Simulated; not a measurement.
# LiCu: lattice vibrations and screening, part 4 of 4

This session takes LiCu and sets out to find the equilibrium cell, relax to small forces and stress, compute the phonons at Γ and, if it has a gap, its response to an electric field and read the electric field gradients at the nuclei.

DFT PBEsol, scalar-relativistic, plane waves, PAW. Earlier steps stand in the parts before. The cell was made up by rule, so the compound may not exist in this form.

## (6) Phonons at the zone centre

input.yaml reads:

```yaml
crystal:
  lattice:
    - [2.5611729613, 0.0, 0.0]
    - [-1.2805864807, 2.218040848, 0.0]
    - [0.0, 0.0, 8.5996925653]
  atoms:
    - { symbol: Li, position: [0.3333333333, 0.6666666667, 0.25] }
    - { symbol: Li, position: [0.6666666667, 0.3333333333, 0.75] }
    - { symbol: Cu, position: [0.0, 0.0, 0.0] }
    - { symbol: Cu, position: [0.0, 0.0, 0.5] }
basis:
  ecutwfc: 420
kpoints:
  mp_grid: { grid: [18, 18, 6] }
hamiltonian:
  xc: pbesol
scf:
  occupations: { method: fermi_dirac, width: 0.15 }
output:
  eigenvalues: true
phonons:
  method: dfpt
  eigenvectors: true
```

Standard output:

```text
Warning: RAYON_NUM_THREADS=1 ignored (pool sized by the plan → 1); use --threads N
Engine: dft, x86_64-unknown-linux-gnu
Pseudopotentials: kind: paw
Pseudopotential: Li, paw, valence charge 3, recommended cutoff 420 eV (normal), Li.paw
Pseudopotential: Cu, paw, valence charge 19, recommended cutoff 420 eV (normal), Cu.paw
Functional definition: PBEsol
  exchange = pbesol_x
  correlation = pbesol_c
Crystal: 4 atoms, lattice volume = 48.853 Å³
Basis set: ecut = 420 eV, 995 PW (Γ), exchange–correlation on 36×36×120 points (8 copies of the dense FFT grid, shifted against one another)
Bands: 27, of which v1, the nominal top of the filled ones, is band 22 counted from 1 (21 counted from 0)
Symmetry: 24 space group operations
k-points: 524 of 1944 (irreducible under 2 space group operations, time reversal used)
Non-local potential: Li, projectors of the file, l = 0: 3, l = 1: 2, l = 2: 1
Non-local potential: Cu, projectors of the file, l = 0: 3, l = 1: 2, l = 2: 3, l = 3: 1
PAW form: soft (Blöchl's): semilocal exchange-correlation on the pseudo side does not see the compensation charge
PAW frozen core: Cu, regenerated for the run's functional, and the local potential with it (the file was generated under x = pbe(κ = 0.804, μ = 0.2195149727645171), c = pbe(β = 0.06672455060314922))
PAW one-centre angular grid: Li, 110 points (default); XC on 64 Gauss nodes
PAW one-centre angular grid: Cu, 590 points (default); XC on 64 Gauss nodes
Initial density: superposition of atomic densities (neutral atoms: chi_scale 0, normalization atom), corrected by the library's trained network
Initial wavefunctions: pseudopotential atomic-orbital guess
Functional: x = pbesol(κ = 0.804, μ = 0.12345679012345678), c = pbesol(β = 0.046)
SCF iter   1: F=—  HF=-13583.508447 eV  |F-HF|=—  |Δ(HF+E_count)|=         —  Δρ=1.10e-2  dr2=2.95e-2  ethr=1.77e-3  ⟨swp⟩=4.3  Hψ=49237  notcnv=0
preconditioner: auto → none  [metal: Δε(μ)=0.009 eV  Ē_g=7.841 eV  σ=0.150 eV  W_gap=0.02  n_scr=6 (ndim 8)  ℏωp=26.0 eV  f_vac=0.000  D(μ)=1.33/eV (n_scr^D=6)  sad-step TF]
SCF iter   2: F=—  HF=-13583.500505 eV  |F-HF|=—  |Δ(HF+E_count)|=   7.94e-3  Δρ=1.76e-3  dr2=3.58e-3  ethr=6.70e-5  ⟨swp⟩=2.0  Hψ=24403  notcnv=0
SCF iter   3: F=—  HF=-13583.499168 eV  |F-HF|=—  |Δ(HF+E_count)|=   1.34e-3  Δρ=4.86e-4  dr2=1.01e-4  ethr=8.14e-6  ⟨swp⟩=2.1  Hψ=18547  notcnv=0
SCF iter   4: F=—  HF=-13583.499064 eV  |F-HF|=—  |Δ(HF+E_count)|=   1.03e-4  Δρ=2.80e-4  dr2=1.63e-5  ethr=2.30e-7  ⟨swp⟩=2.0  Hψ=21673  notcnv=0
SCF iter   5: F=—  HF=-13583.499062 eV  |F-HF|=—  |Δ(HF+E_count)|=   1.72e-6  Δρ=1.97e-5  dr2=1.05e-7  ethr=3.71e-8  ⟨swp⟩=2.2  Hψ=20789  notcnv=0
SCF iter   6: F=—  HF=-13583.499062 eV  |F-HF|=—  |Δ(HF+E_count)|=   1.81e-7  Δρ=3.97e-6  dr2=5.28e-9  ethr=2.39e-10  ⟨swp⟩=2.0  Hψ=21335  notcnv=0
SCF iter   7: F=—  HF=-13583.499062 eV  |F-HF|=—  |Δ(HF+E_count)|=   1.23e-9  Δρ=1.81e-7  dr2=1.00e-11  ethr=1.20e-11  ⟨swp⟩=2.0  Hψ=20553  notcnv=0
SCF iter   8: F=-13583.499062 eV  HF=-13583.499062 eV  |F-HF|=5.46e-12  |Δ(HF+E_count)|=  1.82e-12  Δρ=1.40e-8  dr2=5.04e-14  ethr=1.00e-12  ⟨swp⟩=5.1  Hψ=58369  notcnv=0
SCF 1 converged in 8 iterations: F = -13583.499062 eV  dr2 = 5.04e-14
DFPT response loops at Γ: preconditioner auto → Kerker (q_TF=auto, 2.681 Å⁻¹) (partly filled bands, converged f_vac=0.000); β = 1.00, the filter's whole step (`scf.mixing.beta` (0.50) is not read by the response loops under this deck's `scf.mixing.preconditioner`; to damp them name `kerker` or `kerker_dos`, under which they read `scf.mixing.beta`, and type it under 1.00, their step now; both keys bind the ground state too); Broyden in place of MSR1
SCF converged after 8 iterations
Free energy (F): -13583.499062 eV
Harris-Foulkes:  -13583.499062 eV  (|F-HF|=5.46e-12)
Internal energy: -13583.401634 eV  (E = F + TS)
E sigma→0 (E₀):  -13583.450348 eV
Entropy (-TS):   -0.097428 eV (-24.357 meV/atom)
Fermi energy:    9.461632 eV
--- Per-component energies (eV) ---
  E_band       = -1122.089684
  E_kinetic    = 645.757913
  E_local      = -11202.737658  (includes V_loc(G=0)·N_el)
  E_nonlocal   = 714.846298
  E_hartree    = 4949.045447
  E_xc         = -199.078115
  E_vxc        = -258.047216  (∫ρ·V_xc dr)
  E_paw        = -3290.689405  (= ΣΔE_a)
  E_vpaw       = -920.000362  (= ΣTr[D̂ρ^β])
  E_aug_tail   = 0.000433  (compensation charges beyond the density's cutoff)
  E_ewald      = -5200.958952
  E_core_change = 0.412404  (= ΣΔE_core)
  E_smearing   = -0.097428  (= −TS)
  E_closure    = 0.000000  (closes the sum)
  Σ components = -13583.499062   (vs F -13583.499062, Δ=0.00e0)
--- Band table (eV; the first three rows and the last of 524) ---
  k-point 0: bands = ["-102.8622", "-102.8622", "-60.4241", "-60.4241", "-60.3147", "-60.3147", "-60.3147", "-60.3147", "-35.7986", "-35.7981", "2.1314", "2.4795", "5.7252", "6.1847", "6.2684", "6.6219", "6.6219", "6.6241", "6.6241", "7.3334", "7.3334", "7.3403", "7.3403", "8.5593", "13.7790", "20.3412", "20.5683"]
  k-point 1: bands = ["-102.8622", "-102.8622", "-60.4241", "-60.4240", "-60.3147", "-60.3147", "-60.3147", "-60.3147", "-35.7985", "-35.7981", "2.1517", "2.4524", "5.7322", "6.0114", "6.5404", "6.6220", "6.6220", "6.6240", "6.6240", "7.3339", "7.3339", "7.3398", "7.3398", "8.3844", "14.0723", "18.8071", "22.2228"]
  k-point 2: bands = ["-102.8622", "-102.8622", "-60.4241", "-60.4240", "-60.3147", "-60.3147", "-60.3147", "-60.3147", "-35.7984", "-35.7982", "2.2089", "2.3817", "5.7551", "5.8794", "6.6224", "6.6224", "6.6236", "6.6236", "6.9514", "7.3351", "7.3351", "7.3386", "7.3386", "7.9575", "14.8556", "17.3039", "24.0893"]
  k-point 523: bands = ["-102.8533", "-102.8533", "-60.4146", "-60.4146", "-60.3804", "-60.3804", "-60.3492", "-60.3492", "-35.7112", "-35.7111", "5.8836", "5.9327", "5.9920", "6.0803", "6.2973", "6.4489", "6.5590", "6.7854", "6.8096", "6.8832", "9.1252", "9.6680", "10.7972", "13.7384", "15.1660", "15.5615", "16.2117"]
--- Phonons (Γ-DFPT): 4 representative perturbations + reference, on 524 of 1944 k-points (Σ response iterations 15) ---
  k mesh reduced under 2 symmetry operations, with k and −k counted as one. Each operation leaves every solved perturbation unchanged. A smaller set is not used because it would not reduce the number of displacements times k-points to solve
  ASR residual: 3.136e-4 → 0.000e0 eV/Å²; symmetrization residual: 1.912e-6 eV/Å²
  ASR residual per site (eV/Å²): 1.40e-5 1.40e-5 3.14e-4 3.14e-4
  Γ frequencies (cm⁻¹): 0.00 0.00 0.00 50.95 50.95 130.51 154.41 154.41 161.64 161.64 377.54 389.87
  non-analytic LO–TO correction: not included (Born effective charges unavailable; polar crystals: no LO–TO splitting at Γ)
```

Run time: 2.9 min. Hardware: 1 thread of an x86-64 CPU, shared host; peak memory 2.2 GiB.

Optical levels at the zone centre, without the three acoustic modes (i: imaginary):

```csv
cm⁻¹,THz,modes
51,1.53,2
131,3.91,1
154,4.63,2
162,4.85,2
378,11.32,1
390,11.69,1
```

Displacements in the lowest optical mode (51 cm⁻¹), eigenvector over the root of the mass, scaled so that the longest move is 1. It is one member of a degenerate level, so its direction within the level is arbitrary.

| atom | x | y | z |
| --- | --- | --- | --- |
| Li1 | 0.00 | 0.00 | 0.00 |
| Li2 | 0.00 | 0.00 | 0.00 |
| Cu3 | -0.98 | -0.20 | 0.00 |
| Cu4 | 0.98 | 0.20 | 0.00 |

Displacements in the highest mode (390 cm⁻¹), eigenvector over the root of the mass, scaled so that the longest move is 1.

| atom | x | y | z |
| --- | --- | --- | --- |
| Li1 | 0.00 | 0.00 | 1.00 |
| Li2 | 0.00 | 0.00 | -1.00 |
| Cu3 | 0.00 | 0.00 | 0.00 |
| Cu4 | 0.00 | 0.00 | 0.00 |

## (7) Electric field gradients at the nuclei

Edit input.yaml of step 6 so:

```diff
@@ -19,5 +19,11 @@
 output:
+  forces: true
+  stress: true
   eigenvalues: true
-phonons:
-  method: dfpt
-  eigenvectors: true
+  efg: {}
+checkpoint:
+  read: start.run
+  write: ck
+  compress: false
+  write_wavefunctions: false
+  write_every: 100000
```

Standard output, cut to the lines that bear on the results:

```text
Warning: RAYON_NUM_THREADS=1 ignored (pool sized by the plan → 1); use --threads N
[...]
[... 4 set-up lines as earlier in the session ...]
[...]
Crystal: 4 atoms, lattice volume = 48.853 Å³
[...]
  atom   2  Li V_zz =    -0.219650   η = 0.0000   by run symmetry: allowed
            electrostatic potential = -170.217950 V   contact ρ = none
  atom   3  Cu V_zz =    +4.548513   η = 0.0000   by run symmetry: allowed
            electrostatic potential = -3754.161824 V   contact ρ = none
  atom   4  Cu V_zz =    +4.548513   η = 0.0000   by run symmetry: allowed
            electrostatic potential = -3754.161824 V   contact ρ = none
--- Band table (eV; the first three rows and the last of 148) ---
[... band rows left out ...]
[...]
```

It took 4.7 s on 1 thread of an x86-64 CPU, shared host; peak memory 0.49 GiB.

One row a distinct site:

```
atom  V_zz (10²¹ V/m²)     η
 Li1            -0.220  0.00
 Cu3              4.55  0.00
```

## (8) Results

The summary covers parts 1 to 4. Changes of volume or cell count from the first structure of part 1.

| quantity | value |
| --- | --- |
| relaxed cell | a = 2.561 Å, b = 2.561 Å, c = 8.600 Å, α = 90.00°, β = 90.00°, γ = 120.00° |
| space group (0.01 Å) | P6_3/mmc (No. 194) |
| volume | 12.21 Å³/atom |
| formation energy (elements from runs with the same settings, not shown) | +0.02 eV/atom |
| optical modes at Γ | 51 to 390 cm⁻¹ |
| largest V_zz, in size | 4.55 ×10²¹ V/m² at Cu |

The cell grew by 10.6 % in volume on relaxing. All optical modes at Γ are real, so no distortion that keeps the cell lowers the energy to second order; that says nothing of other wave vectors. The largest field gradient is at Cu3 (4.55 ×10²¹ V/m²); where the nucleus has a quadrupole moment, the product sets the coupling seen in NMR or NQR. η is zero at all sites: each lies on an axis of threefold or higher symmetry, or has no gradient. For a metal these values are sensitive to the k mesh.
